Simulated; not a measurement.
# SrCo2As2: the cost of one run

Method: DFT PBE, scalar-relativistic, plane waves, PAW.

These runs use a low cutoff (300 eV) and a coarse mesh on purpose, to show what cheap settings give: their numbers aren't properties of the material.

**1. The structure to begin with**

It takes space group I4/mmm (No. 139, tetragonal). The conventional cell has a = 3.911 Å, b = 3.911 Å, c = 11.935 Å, α = 90.00°, β = 90.00°, γ = 90.00°. Sr (site symmetry 4/mmm) has 8 As at 3.26 Å and 8 Co at 3.57 Å as nearest neighbours. Co (site symmetry -4m2) has 4 As at 2.32 Å as nearest neighbours. As (site symmetry 4mm) has 4 Co at 2.32 Å and 4 Sr at 3.26 Å as nearest neighbours.

Coordinates:

```xyz
10
Lattice="3.9110 0.0000 0.0000 0.0000 3.9110 0.0000 0.0000 0.0000 11.9350" Properties=species:S:1:pos:R:3 pbc="T T T"
Sr    0.0000    0.0000    0.0000
Co    0.0000    1.9555    2.9838
Co    1.9555    0.0000    2.9838
As    0.0000    0.0000    4.2410
As    0.0000    0.0000    7.6940
Sr    1.9555    1.9555    5.9675
Co    1.9555    3.9110    8.9513
Co    3.9110    1.9555    8.9513
As    1.9555    1.9555   10.2085
As    1.9555    1.9555   13.6615
```

The moments start at Co 0.46, -0.46 μB.

**2. A single point with the electronic structure**

Contents of input.yaml:

```yaml
crystal:
  lattice:
    - [3.9109611937, 0.0, 0.0]
    - [0.0, 3.9109611937, 0.0]
    - [0.0, 0.0, 11.9350067997]
  atoms:
    - { symbol: Sr, position: [0.0, 0.0, 0.0] }
    - { symbol: Co, position: [0.0, 0.5, 0.25], spin: 0.46 }
    - { symbol: Co, position: [0.5, 0.0, 0.25], spin: 0.46 }
    - { symbol: As, position: [0.0, 0.0, 0.3553450131] }
    - { symbol: As, position: [0.0, 0.0, 0.6446549869] }
    - { symbol: Sr, position: [0.5, 0.5, 0.5] }
    - { symbol: Co, position: [0.5, 1.0, 0.75], spin: -0.46 }
    - { symbol: Co, position: [1.0, 0.5, 0.75], spin: -0.46 }
    - { symbol: As, position: [0.5, 0.5, 0.8553450131] }
    - { symbol: As, position: [0.5, 0.5, 1.1446549869] }
basis:
  ecutwfc: 300
  ecutrho_ratio: 4
kpoints:
  mp_grid: { grid: [4, 4, 2] }
  band_path:
    path:
      - [[0.0, 0.0, 0.0], [0.5, 0.5, 0.0], [0.5, 0.5, 0.5], [0.5, 0.0, 0.5], [0.0, 0.0, 0.0], [0.0, 0.0, 1.0], [0.44631021, 0.0, 1.0]]
      - [[0.55368979, 0.0, 0.0], [0.0, 0.0, 0.0]]
      - [[0.5, 0.5, 0.0], [0.55368979, 0.44631021, 0.0]]
      - [[0.44631021, 0.44631021, 1.0], [0.0, 0.0, 1.0]]
    npoints: 10
hamiltonian:
  xc: pbe
scf:
  occupations: { method: gaussian, width: 0.05 }
  lower_state_search: "off"
  n_extra_bands: 41
output:
  forces: true
  stress: true
  eigenvalues: true
  populations: true
  dos: { projected: true, de: 0.02, nscf_kmesh: { grid: [6, 6, 3] } }
  bader: false
magnetization:
  spin_polarized: true
checkpoint:
  read: start.run
  write: ck
  compress: false
  write_wavefunctions: false
  write_every: 100000
```

start.run is the folder with the converged state of an earlier run on this cell.

The run is started by

```bash
$ dft run input.yaml --threads 1 --pin off --max-ram 2560MiB --backend cpu --events-out ev --progress --plain --runs-dir out
```

Q: Estimate wall time and peak memory on 1 thread of Intel Xeon 6975P-C (Granite Rapids), shared host.

About 77 s, with a peak of 1.3 GiB.
